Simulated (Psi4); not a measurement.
# InSiH3ClO (SMILES [SiH3][O][In][Cl]): UM06-L/def2-SVP (core potential)

Aim: the vertical ionisation energy of InSiH3ClO at UM06-L/def2-SVP (core potential), from 2 runs. The job is set up through a Python script.

The results are computed with Psi4 1.11.

1 further run of the same task is left out (set aside as unsound or not needed). Runs told in other sessions of the task aren't counted.

## (1) Starting point

The species is InSiH3ClO (7 atoms), meant as a doublet with charge 0. SMILES: `[SiH3][O][In][Cl]`. The shape is that of a PBE0-D4/def2-TZVP optimisation. This is one conformer, not always the lowest.

Bond lengths: Si1–O2 1.634 Å, O2–In3 1.993 Å, In3–Cl4 2.351 Å, Si1–H5 1.491 Å, Si1–H6 1.486 Å, Si1–H7 1.491 Å. Angles: Si1–O2–In3 137.3°, O2–In3–Cl4 115.6°, O2–Si1–H5 111.6°, O2–Si1–H6 108.5°, O2–Si1–H7 111.6°, H5–Si1–H6 108.8°, H5–Si1–H7 107.5°, H6–Si1–H7 108.8°.

## (2) The energy at UM06-L/def2-SVP (core potential)

Input file run.py:

```python
import psi4

psi4.set_memory('2200 MB')
psi4.set_num_threads(1)
psi4.core.set_output_file('psi4.out', False)

mol = psi4.geometry("""
0 2
Si     0.016600     1.144600     0.460800
O      0.203700    -0.441600     0.114500
In    -0.437600    -1.723300    -1.270600
Cl     0.330700    -3.933200    -1.041200
H      0.496200     2.009500    -0.655300
H      0.803700     1.457800     1.681900
H     -1.413400     1.486100     0.709900
symmetry c1
""")

psi4.set_options({
    'reference': 'uks',
    'puream': True,
    'e_convergence': 1e-09,
    'd_convergence': 1e-08,
    'scf_type': 'pk',
    'dft_radial_points': 99,
    'dft_spherical_points': 590,
    'maxiter': 100,
})

e_tot, wfn = psi4.energy("m06-l/def2-SVP", return_wfn=True)
psi4.oeprop(wfn, "DIPOLE", "QUADRUPOLE", "WIBERG_LOWDIN_INDICES", title="M06-L")
print(f'm06-l/def2-SVP energy: {e_tot:.10f} Eh')
```

Run with:

```console
$ python run.py
```

psi4.out:

```text
[...]
    !!!  WARNING: ECP capability is in beta. Please check occupations closely.  !!!
[...]
  Running in c1 symmetry.
[...]
  Nuclear repulsion =  283.742748487817153
[...]
  Multiplicity = 2
[...]
  Nalpha       = 32
  Nbeta        = 31
[...]
    Number of basis functions: 91
[...]
   @UKS iter   1: -1016.43814368755807   -9.25346e-01   9.55505e-03 DIIS/ADIIS
[...]
   @UKS iter  14: -1016.77269367215683   -4.43379e-12   7.41971e-09 DIIS
[...]
   @S^2 Observed:                7.521317783E-01
[...]
    Orbital Energies [Eh]
    ---------------------
    Alpha Occupied:
       1A   -101.117405     2A    -65.827845     3A    -18.966190
       4A     -9.385970     5A     -7.097181     6A     -7.090040
       7A     -7.089709     8A     -5.263563     9A     -4.618604
      10A     -3.575794    11A     -3.573306    12A     -3.573230
      13A     -3.039061    14A     -3.033939    15A     -3.030912
      16A     -0.939224    17A     -0.780689    18A     -0.745621
      19A     -0.744222    20A     -0.743539    21A     -0.738243
      22A     -0.720002    23A     -0.499063    24A     -0.411173
      25A     -0.353168    26A     -0.346275    27A     -0.344898
      28A     -0.289382    29A     -0.289262    30A     -0.284396
      31A     -0.272967    32A     -0.213629
[...]
  @UKS Final Energy: -1016.77269367215683
   => Energetics <=
    Nuclear Repulsion Energy =            283.7427484878171526
    One-Electron Energy =               -2043.1889221204883142
    Two-Electron Energy =                 818.5594754749654385
    DFT Exchange-Correlation Energy =     -75.8859955144510820
    Empirical Dispersion Energy =           0.0000000000000000
    VV10 Nonlocal Energy =                  0.0000000000000000
    Total Energy =                      -1016.7726936721568336
  UHF NO Occupations:
  HONO-2 :   30  A 1.9998165
  HONO-1 :   31  A 1.9993996
[...]
 Multipole Moments:
 ------------------------------------------------------------------------------------
     Multipole            Electronic (a.u.)      Nuclear  (a.u.)        Total (a.u.)
 ------------------------------------------------------------------------------------
 L = 1.  Multiply by 2.5417464519 to convert [e a0] to [Debye]
 Dipole X            :        -18.3753470           17.7941357           -0.5812113
 Dipole Y            :        -22.4821083           23.0309262            0.5488179
 Dipole Z            :        -34.2793111           33.6771639           -0.6021472
 Magnitude           :                                                    1.0007941
 L = 2.  Multiply by 1.3450342976 to convert [e a0^2] to [Debye ang]
 Quadrupole XX       :        -77.6668504           37.3570812          -40.3097692
 Quadrupole XY       :         27.1599453          -26.1095456            1.0503998
[...]
```

On the terminal:

```text
m06-l/def2-SVP energy: -1016.7726936722 Eh
```

Wall time 52 s (1 thread of AMD EPYC 7R43 (Zen 3), shared host); peak memory 1.3 GiB.

## (3) The singlet cation: energy and gradient at M06-L/def2-SVP (core potential)

Input file calc.py:

```python
import psi4

psi4.set_memory('2200 MB')
psi4.set_num_threads(1)
psi4.set_output_file('run.log', False)

geom = psi4.geometry("""
1 1
Si     0.016600     1.144600     0.460800
O      0.203700    -0.441600     0.114500
In    -0.437600    -1.723300    -1.270600
Cl     0.330700    -3.933200    -1.041200
H      0.496200     2.009500    -0.655300
H      0.803700     1.457800     1.681900
H     -1.413400     1.486100     0.709900
symmetry c1
""")

psi4.set_options({
    'puream': True,
    'e_convergence': 1e-09,
    'd_convergence': 1e-08,
    'scf_type': 'pk',
    'dft_radial_points': 99,
    'dft_spherical_points': 590,
})

e, wfn = psi4.gradient('m06-l/def2-SVP', molecule=geom, return_wfn=True)
psi4.oeprop(wfn, 'MAYER_INDICES', 'WIBERG_LOWDIN_INDICES', 'QUADRUPOLE')
print('gradient / Eh bohr^-1')
print(e.np.round(6))
print(f'energy = {wfn.energy():.10f} Eh')
```

Run with:

```console
$ python calc.py
```

run.log:

```text
[...]
    !!!  WARNING: ECP capability is in beta. Please check occupations closely.  !!!
[...]
  Running in c1 symmetry.
[...]
  Nuclear repulsion =  283.742748487817153
[...]
  Multiplicity = 1
[...]
  Nalpha       = 31
  Nbeta        = 31
[...]
    Number of basis functions: 91
[...]
   @RKS iter   1: -1016.14517622172582   -6.32378e-01   8.83537e-03 ADIIS/DIIS
[...]
   @RKS iter  15: -1016.45370636130031   -8.18545e-12   5.49425e-09 DIIS
[...]
  @RKS Final Energy: -1016.45370636130031
   => Energetics <=
    Nuclear Repulsion Energy =            283.7427484878171526
    One-Electron Energy =               -2029.5645750136291099
    Two-Electron Energy =                 804.9279249620401515
    DFT Exchange-Correlation Energy =     -75.5598047975285141
    Empirical Dispersion Energy =           0.0000000000000000
    VV10 Nonlocal Energy =                  0.0000000000000000
    Total Energy =                      -1016.4537063613003056
[...]
  -Total Gradient:
     Atom            X                  Y                   Z
    ------   -----------------  -----------------  -----------------
       1        0.011980227394    -0.053375584095    -0.003643913673
       2        0.001912073209     0.030821894327     0.014460309865
       3       -0.016175608189     0.016393835672    -0.016324562691
       4        0.008445327021    -0.009954304048     0.007995762565
       5       -0.001439897663     0.004525735527    -0.000820196746
       6       -0.003259146743     0.007042573478    -0.001862040512
       7       -0.001901381808     0.004385384714    -0.000480968590
[...]
 Multipole Moments:
 ------------------------------------------------------------------------------------
     Multipole            Electronic (a.u.)      Nuclear  (a.u.)        Total (a.u.)
 ------------------------------------------------------------------------------------
 L = 1.  Multiply by 2.5417464519 to convert [e a0] to [Debye]
 Dipole X            :        -18.5074352           17.7941357           -0.7132995
 Dipole Y            :        -22.0246565           23.0309262            1.0062697
 Dipole Z            :        -34.2885333           33.6771639           -0.6113693
 Magnitude           :                                                    1.3766435
 L = 2.  Multiply by 1.3450342976 to convert [e a0^2] to [Debye ang]
 Quadrupole XX       :        -72.9673345           37.3570812          -35.6102532
 Quadrupole XY       :         26.8860946          -26.1095456            0.7765490
[...]
```

On the terminal:

```text
gradient / Eh bohr^-1
[[ 0.01198  -0.053376 -0.003644]
 [ 0.001912  0.030822  0.01446 ]
 [-0.016176  0.016394 -0.016325]
 [ 0.008445 -0.009954  0.007996]
 [-0.00144   0.004526 -0.00082 ]
 [-0.003259  0.007043 -0.001862]
 [-0.001901  0.004385 -0.000481]]
energy = -1016.4537063613 Eh
```

It took 41 s on 1 thread of AMD EPYC 7R43 (Zen 3), shared host; peak memory 1.3 GiB.

## (4) What came out

Level: UM06-L/def2-SVP (core potential).

| quantity | value |
| --- | --- |
| doublet InSiH3ClO: total energy | -1016.77269 Eh |
| doublet InSiH3ClO: dipole moment | 2.54 D |
| doublet InSiH3ClO: HOMO energy (highest over α and β) | -5.81 eV |
| doublet InSiH3ClO: LUMO energy (lowest over α and β) | -5.13 eV |
| doublet InSiH3ClO: ⟨S²⟩ | 0.752 |
| singlet cation: total energy | -1016.45371 Eh |
| singlet cation: HOMO energy | -12.30 eV |
| singlet cation: LUMO energy | -11.48 eV |
| singlet cation: HOMO–LUMO gap | 0.81 eV |
| singlet cation: largest force on an atom | 2.819 eV/Å |
| vertical ionisation energy (to the singlet cation) | 8.680 eV |

In words: Removing an electron at fixed nuclei costs 8.68 eV (200 kcal/mol). Only the singlet of the ionised species was computed; a triplet could lie lower.
